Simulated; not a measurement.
# Cl2F2H2OZr: reaction (ligand exchange), part 2 of 4

Aim: the minimum-energy path and barrier of the reaction (ligand exchange). The ends are relaxed first, then joined by a nudged elastic band. Meant to form: Zr1–Cl7, H8–O2; to break: Zr1–O2, H8–Cl7. The start is a guess near the saddle point, from which both ends are pulled out.

RKS PBE0-D4/def2-SVP. Earlier steps stand in the parts before.

## 4. A restrained relaxation towards end B

Springs on the bonds that form and break draw the guess towards this end; the thresholds are loose.

Input file input.yaml:

```yaml
crystal:
  periodic: [false, false, false]
  atoms:
    - { symbol: Zr, position_ang: [0.0, 0.0, 0.0] }
    - { symbol: O, position_ang: [0.0, 0.0, 2.42] }
    - { symbol: H, position_ang: [-0.9095, -0.2814, 2.7571] }
    - { symbol: F, position_ang: [1.8671, 0.0, -0.6593] }
    - { symbol: Cl, position_ang: [-1.1869, 2.0563, -0.8392] }
    - { symbol: F, position_ang: [-0.9326, -1.6157, -0.6593] }
    - { symbol: Cl, position_ang: [1.0572, 2.4585, 0.8892] }
    - { symbol: H, position_ang: [0.5446, 1.2665, 2.1491] }
basis:
  gaussian: { orbitals: def2-SVP }
hamiltonian:
  xc: pbe0
  dispersion: d4
relax:
  f_tol: 0.15
  max_steps: 25
  restrain:
    - { distance: [0, 6], at: 2.52, k: 30.0 }
    - { distance: [7, 1], at: 1.01, k: 30.0 }
    - { distance: [0, 1], at: 3.27, k: 30.0 }
    - { distance: [7, 6], at: 2.57, k: 30.0 }
```

Command:

```console
> dft run input.yaml --threads 4 --pin off --max-ram 5120MiB --backend cpu --events-out ev --progress --plain --runs-dir out
```

Standard output, cut to the lines that bear on the results:

```text
Warning: RAYON_NUM_THREADS=4 ignored (pool sized by the plan → 4); use --threads N
[...]
Functional definition: PBE0
[...]
1219 factors; integrals over basis functions are off by at most 3.0e-4 eV
[...]
mean field -33815.74322913 eV, -1242.7056425367 hartree, gradient 8.4e-5 eV, S^2 0.000000; 0 other end points of the search recorded, 0 dependent functions left out
[...]
relax step  13: F+E_penalty+E_count = -33818.74703557 eV  Δ(F+E_penalty+E_count) = -6.268e-4 eV  max|allowed force component| = 1.095e0 eV/Å  E_restraint = 0.03161923 eV  max|allowed force component, restraints' pulls added| = 2.904e-1 eV/Å  Δτ_max = 0.0954 Å  (31 SCF iters, accepted)
  distance Zr 0 - Cl 6 = 2.4825 Å
  distance H 7 - O 1 = 0.9871 Å
  distance Zr 0 - O 1 = 3.2569 Å
  distance H 7 - Cl 6 = 2.5726 Å
```

## 5. More of the same log: pulled along the bonds that form and break, towards end B

The log, continued:

```text
these checks for a lower state are left out or cut short: starts, cluster_reference, orbital_swaps, neighbouring_geometries, increment
1221 factors; integrals over basis functions are off by at most 8.2e-4 eV
mean field -33818.57741892 eV, -1242.8097970901 hartree, gradient 2.2e-5 eV, S^2 0.000000; 0 other end points of the search recorded, 0 dependent functions left out
the calculation of the forces begins
reference -33818.57748102 eV, -1242.8097993722 hartree; 37, 37 occupied and 82, 82 virtual orbitals, 1221 factors
relax step  14: F+E_penalty+E_count = -33818.75120861 eV  Δ(F+E_penalty+E_count) = -4.173e-3 eV  max|allowed force component| = 1.081e0 eV/Å  E_restraint = 0.02669968 eV  max|allowed force component, restraints' pulls added| = 5.489e-1 eV/Å  Δτ_max = 0.0989 Å  (31 SCF iters, accepted)
  distance Zr 0 - Cl 6 = 2.4846 Å
  distance H 7 - O 1 = 0.9913 Å
  distance Zr 0 - O 1 = 3.2574 Å
  distance H 7 - Cl 6 = 2.5744 Å
these checks for a lower state are left out or cut short: starts, cluster_reference, orbital_swaps, neighbouring_geometries, increment
1220 factors; integrals over basis functions are off by at most 7.9e-4 eV
mean field -33818.60308822 eV, -1242.8107404197 hartree, gradient 1.4e-5 eV, S^2 0.000000; 0 other end points of the search recorded, 0 dependent functions left out
the calculation of the forces begins
reference -33818.60315025 eV, -1242.8107426993 hartree; 37, 37 occupied and 82, 82 virtual orbitals, 1220 factors
relax step  15: F+E_penalty+E_count = -33818.77670439 eV  Δ(F+E_penalty+E_count) = -2.550e-2 eV  max|allowed force component| = 9.247e-1 eV/Å  E_restraint = 0.02982255 eV  max|allowed force component, restraints' pulls added| = 3.448e-1 eV/Å  Δτ_max = 0.1463 Å  (32 SCF iters, accepted)
  distance Zr 0 - Cl 6 = 2.4863 Å
  distance H 7 - O 1 = 0.9856 Å
  distance Zr 0 - O 1 = 3.2589 Å
  distance H 7 - Cl 6 = 2.5816 Å
these checks for a lower state are left out or cut short: starts, cluster_reference, orbital_swaps, neighbouring_geometries, increment
1220 factors; integrals over basis functions are off by at most 8.0e-4 eV
mean field evaluation 128: about -33818.6276 eV, gradient 4.4e-3 eV
mean field -33818.62763462 eV, -1242.8116424833 hartree, gradient 2.8e-5 eV, S^2 0.000000; 0 other end points of the search recorded, 0 dependent functions left out
the calculation of the forces begins
reference -33818.62769679 eV, -1242.8116447680 hartree; 37, 37 occupied and 82, 82 virtual orbitals, 1220 factors
relax step  16: F+E_penalty+E_count = -33818.80121111 eV  Δ(F+E_penalty+E_count) = -2.451e-2 eV  max|allowed force component| = 1.077e0 eV/Å  E_restraint = 0.03328861 eV  max|allowed force component, restraints' pulls added| = 5.536e-1 eV/Å  Δτ_max = 0.1955 Å  (31 SCF iters, accepted)
  distance Zr 0 - Cl 6 = 2.4879 Å
  distance H 7 - O 1 = 0.9827 Å
  distance Zr 0 - O 1 = 3.2567 Å
  distance H 7 - Cl 6 = 2.5863 Å
these checks for a lower state are left out or cut short: starts, cluster_reference, orbital_swaps, neighbouring_geometries, increment
1219 factors; integrals over basis functions are off by at most 7.5e-4 eV
mean field -33818.65305721 eV, -1242.8125767460 hartree, gradient 1.7e-5 eV, S^2 0.000000; 0 other end points of the search recorded, 0 dependent functions left out
the calculation of the forces begins
reference -33818.65311936 eV, -1242.8125790299 hartree; 37, 37 occupied and 82, 82 virtual orbitals, 1219 factors
relax step  17: F+E_penalty+E_count = -33818.82800730 eV  Δ(F+E_penalty+E_count) = -2.680e-2 eV  max|allowed force component| = 9.120e-1 eV/Å  E_restraint = 0.03155602 eV  max|allowed force component, restraints' pulls added| = 6.719e-1 eV/Å  Δτ_max = 0.1941 Å  (39 SCF iters, accepted)
  distance Zr 0 - Cl 6 = 2.4812 Å
  distance H 7 - O 1 = 0.9908 Å
  distance Zr 0 - O 1 = 3.2550 Å
  distance H 7 - Cl 6 = 2.5700 Å
these checks for a lower state are left out or cut short: starts, cluster_reference, orbital_swaps, neighbouring_geometries, increment
1219 factors; integrals over basis functions are off by at most 8.3e-4 eV
mean field -33818.66921194 eV, -1242.8131704215 hartree, gradient 1.3e-5 eV, S^2 0.000000; 0 other end points of the search recorded, 0 dependent functions left out
the calculation of the forces begins
reference -33818.66927445 eV, -1242.8131727187 hartree; 37, 37 occupied and 82, 82 virtual orbitals, 1219 factors
relax step  18: F+E_penalty+E_count = -33818.84473421 eV  Δ(F+E_penalty+E_count) = -1.673e-2 eV  max|allowed force component| = 1.329e0 eV/Å  E_restraint = 0.03738248 eV  max|allowed force component, restraints' pulls added| = 1.298e0 eV/Å  Δτ_max = 0.1917 Å  (32 SCF iters, accepted)
  distance Zr 0 - Cl 6 = 2.4793 Å
  distance H 7 - O 1 = 0.9898 Å
  distance Zr 0 - O 1 = 3.2499 Å
  distance H 7 - Cl 6 = 2.5651 Å
these checks for a lower state are left out or cut short: starts, cluster_reference, orbital_swaps, neighbouring_geometries, increment
1219 factors; integrals over basis functions are off by at most 8.3e-4 eV
mean field -33818.71721587 eV, -1242.8149345335 hartree, gradient 2.2e-5 eV, S^2 0.000000; 0 other end points of the search recorded, 0 dependent functions left out
the calculation of the forces begins
reference -33818.71727838 eV, -1242.8149368304 hartree; 37, 37 occupied and 82, 82 virtual orbitals, 1219 factors
relax step  19: F+E_penalty+E_count = -33818.89517190 eV  Δ(F+E_penalty+E_count) = -5.044e-2 eV  max|allowed force component| = 1.351e0 eV/Å  E_restraint = 0.04216993 eV  max|allowed force component, restraints' pulls added| = 1.874e-1 eV/Å  Δτ_max = 0.1999 Å  (31 SCF iters, accepted)
  distance Zr 0 - Cl 6 = 2.4777 Å
  distance H 7 - O 1 = 0.9858 Å
  distance Zr 0 - O 1 = 3.2492 Å
  distance H 7 - Cl 6 = 2.5726 Å
these checks for a lower state are left out or cut short: starts, cluster_reference, orbital_swaps, neighbouring_geometries, increment
1219 factors; integrals over basis functions are off by at most 7.8e-4 eV
mean field evaluation 160: about -33818.7398 eV, gradient 2.0e-5 eV
mean field -33818.73976534 eV, -1242.8157632112 hartree, gradient 2.0e-5 eV, S^2 0.000000; 0 other end points of the search recorded, 0 dependent functions left out
the calculation of the forces begins
reference -33818.73982782 eV, -1242.8157655071 hartree; 37, 37 occupied and 82, 82 virtual orbitals, 1219 factors
relax step  20: F+E_penalty+E_count = -33818.91864212 eV  Δ(F+E_penalty+E_count) = -2.347e-2 eV  max|allowed force component| = 1.408e0 eV/Å  E_restraint = 0.04519666 eV  max|allowed force component, restraints' pulls added| = 1.161e-1 eV/Å  Δτ_max = 0.1308 Å  (31 SCF iters, accepted)
  distance Zr 0 - Cl 6 = 2.4771 Å
  distance H 7 - O 1 = 0.9825 Å
  distance Zr 0 - O 1 = 3.2497 Å
  distance H 7 - Cl 6 = 2.5712 Å
these checks for a lower state are left out or cut short: starts, cluster_reference, orbital_swaps, neighbouring_geometries, increment
1220 factors; integrals over basis functions are off by at most 8.1e-4 eV
mean field -33818.72762918 eV, -1242.8153172155 hartree, gradient 1.1e-5 eV, S^2 0.000000; 0 other end points of the search recorded, 0 dependent functions left out
the calculation of the forces begins
reference -33818.72769164 eV, -1242.8153195109 hartree; 37, 37 occupied and 82, 82 virtual orbitals, 1220 factors
relax step  21: F+E_penalty+E_count = -33818.90739894 eV  Δ(F+E_penalty+E_count) = +1.124e-2 eV  max|allowed force component| = 1.227e0 eV/Å  E_restraint = 0.03580824 eV  max|allowed force component, restraints' pulls added| = 6.869e-1 eV/Å  Δτ_max = 0.1876 Å  (32 SCF iters, rejected (line search))
  distance Zr 0 - Cl 6 = 2.4799 Å
  distance H 7 - O 1 = 0.9876 Å
  distance Zr 0 - O 1 = 3.2544 Å
  distance H 7 - Cl 6 = 2.5757 Å
these checks for a lower state are left out or cut short: starts, cluster_reference, orbital_swaps, neighbouring_geometries, increment
1219 factors; integrals over basis functions are off by at most 7.9e-4 eV
mean field -33818.74299270 eV, -1242.8158818146 hartree, gradient 2.0e-5 eV, S^2 0.000000; 0 other end points of the search recorded, 0 dependent functions left out
the calculation of the forces begins
reference -33818.74305516 eV, -1242.8158841098 hartree; 37, 37 occupied and 82, 82 virtual orbitals, 1219 factors
relax step  22: F+E_penalty+E_count = -33818.92231524 eV  Δ(F+E_penalty+E_count) = -3.673e-3 eV  max|allowed force component| = 1.333e0 eV/Å  E_restraint = 0.04280278 eV  max|allowed force component, restraints' pulls added| = 1.301e-1 eV/Å  Δτ_max = 0.0900 Å  (31 SCF iters, accepted)
  distance Zr 0 - Cl 6 = 2.4779 Å
  distance H 7 - O 1 = 0.9837 Å
  distance Zr 0 - O 1 = 3.2504 Å
  distance H 7 - Cl 6 = 2.5709 Å
1219 factors; integrals over basis functions are off by at most 7.9e-4 eV
mean field evaluation 192: about -33818.7430 eV, gradient 2.1e-5 eV
mean field -33818.74299270 eV, -1242.8158818146 hartree, gradient 2.0e-5 eV, S^2 0.000000; 1 other end points of the search recorded, 0 dependent functions left out
the calculation of the forces begins
reference -33818.74305516 eV, -1242.8158841098 hartree; 37, 37 occupied and 82, 82 virtual orbitals, 1219 factors
Total energy: -33818.92237769 eV, -1242.8224740913 hartree
Atom 0 at     0.451976     0.358628    -0.428084 Å, force     0.582929     0.559070     1.333017 eV/Å
Atom 1 at    -0.623514     0.141886     2.631521 Å, force     0.675844     0.564811    -0.337938 eV/Å
Atom 2 at    -1.419799     0.662620     2.802381 Å, force     0.130150    -0.047082    -0.025188 eV/Å
Atom 3 at     1.316536     0.574859    -2.080354 Å, force    -0.023499    -0.000335     0.035815 eV/Å
Atom 4 at    -1.645246     1.347451    -0.707768 Å, force    -0.027067     0.005230     0.000005 eV/Å
Atom 5 at     0.351084    -1.505990    -0.218171 Å, force     0.005966     0.005055    -0.005526 eV/Å
Atom 6 at     1.890299     1.561202     1.192062 Å, force    -0.695975    -0.602607    -0.848303 eV/Å
Atom 7 at     0.118565     0.743545     2.866014 Å, force    -0.648347    -0.484142    -0.151881 eV/Å
Dipole moment:    -0.222779     0.209258     0.271691 e Å
```

It took 58 s on 4 threads of Arm Neoverse V1, shared host; peak memory 0.31 GiB.

The steps of the relaxation:

| step | energy from step 1 (eV) | largest force component (eV/Å) |
| --- | --- | --- |
| 1 | 0.0000 | 2.9504 |
| 2 | -0.0018 | 3.0980 |
| 3 | -0.3861 | 2.0499 |
| 4 | -1.1006 | 1.6149 |
| 5 | -1.7976 | 1.3995 |
| 6 | -2.2374 | 1.5866 |
| 7 | -2.4954 | 1.4424 |
| 8 | -2.7024 | 1.1869 |
| 9 | -2.7729 | 1.0821 |
| 10 | -2.8057 | 1.2422 |
| 11 | -2.8084 | 1.1777 |
| 12x | -2.7784 | 1.4330 |
| 13 | -2.8090 | 1.0950 |
| 14 | -2.8132 | 1.0810 |
| 15 | -2.8387 | 0.9247 |
| 16 | -2.8632 | 1.0766 |
| 17 | -2.8900 | 0.9120 |
| 18 | -2.9067 | 1.3287 |
| 19 | -2.9572 | 1.3510 |
| 20 | -2.9806 | 1.4081 |
| 21x | -2.9694 | 1.2267 |
| 22 | -2.9843 | 1.3330 |

Step 1 is the start. 2 steps were tried and not accepted (12, 21; marked x where the table lists them). Energies and forces in the table leave out the springs, which the log lists apart; the run stops on the force with the springs' pull added.

After: Bond lengths: O2–H3 0.967 Å, Zr1–F4 1.877 Å, Zr1–Cl5 2.335 Å, Zr1–F6 1.879 Å, Zr1–Cl7 2.478 Å, O2–H8 0.984 Å. Angles: H3–O2–H8 104.5°, F4–Zr1–Cl5 105.0°, F4–Zr1–F6 103.7°, F4–Zr1–Cl7 104.6°, Cl5–Zr1–F6 112.7°, Cl5–Zr1–Cl7 113.2°, F6–Zr1–Cl7 116.1°.

Pairs that crossed the distance rule for bonds on the way: came closer O2–H8; moved apart Zr1–O2.

(Continued in part 3 of 4.)
